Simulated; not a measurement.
# CH3BClNO: two torsions

The runs use an electronic-structure code; RKS r2SCAN-D4/def2-SVP.

### 1 Starting geometry

8 atoms, charge 0, spin multiplicity 1.

Atoms are counted from 1 here; the program's logs count them from 0.

Bond lengths: C1–N2 1.260 Å, C1–H6 1.117 Å, C1–H7 1.115 Å, N2–B3 1.408 Å, B3–O4 1.367 Å, B3–Cl5 1.798 Å, O4–H8 0.974 Å. Angles: N2–C1–H6 123.5°, N2–C1–H7 121.0°, H6–C1–H7 115.5°, C1–N2–B3 145.4°, N2–B3–O4 121.0°, N2–B3–Cl5 118.2°, O4–B3–Cl5 120.7°, B3–O4–H8 111.3°.

Coordinates:

```csv
atom,x (Å),y (Å),z (Å)
C1,-0.51565,0.27070,1.56212
N2,0.23165,0.31006,0.54791
B3,0.34458,-0.00147,-0.82024
O4,0.86045,-1.19941,-1.22828
Cl5,-0.08808,1.26746,-2.01861
H6,-1.54764,-0.15786,1.55226
H7,-0.17346,0.67601,2.54319
H8,0.98016,-1.22259,-2.19416
```

This geometry comes from a loose relaxation at PBE in a small basis, which is not shown.

### 3 Plan of the scan

- dihedral C1–N2–B3–O4: 8 values from −180 to 135 °, periodic
- dihedral H6–C1–N2–B3: 8 values from −180 to 135 °, periodic

Energies count from the relaxed molecule at the same level. Points are written as (first, second).

(The set-up runs are not shown.)

### 4 Grid point (45°, −90°)

input.yaml

```yaml
crystal:
  periodic: [false, false, false]
  atoms:
    - { symbol: C, position_ang: [-0.451901, 0.335562, 1.616042] }
    - { symbol: "N", position_ang: [-0.021931, 0.391266, 0.438823] }
    - { symbol: B, position_ang: [0.656388, 0.090613, -0.752631] }
    - { symbol: O, position_ang: [0.652551, -1.178641, -1.232112] }
    - { symbol: Cl, position_ang: [0.685703, 1.376346, -2.015108] }
    - { symbol: H, position_ang: [-1.385698, -0.254646, 1.504924] }
    - { symbol: H, position_ang: [0.183234, 0.16421, 2.504214] }
    - { symbol: H, position_ang: [1.123967, -1.241473, -2.071277] }
basis:
  gaussian: { orbitals: def2-SVP }
hamiltonian:
  xc: r2scan
  dispersion: d4
output:
  forces: true
relax:
  f_tol: 0.02
  max_steps: 50
  escape_saddle: false
  constraints: [{ sites: [0, 1, 2, 3] }, { sites: [5, 0, 1, 2] }]
scf:
  lower_state_search: "off"
```

Started as:

```bash
dft run input.yaml --threads 1 --pin off --max-ram 2560MiB --backend cpu --events-out ev --progress --plain --runs-dir out
```

What time and memory should one allow on 1 thread of Arm Neoverse V2, shared host?

About 20 s, with a peak of 0.17 GiB.
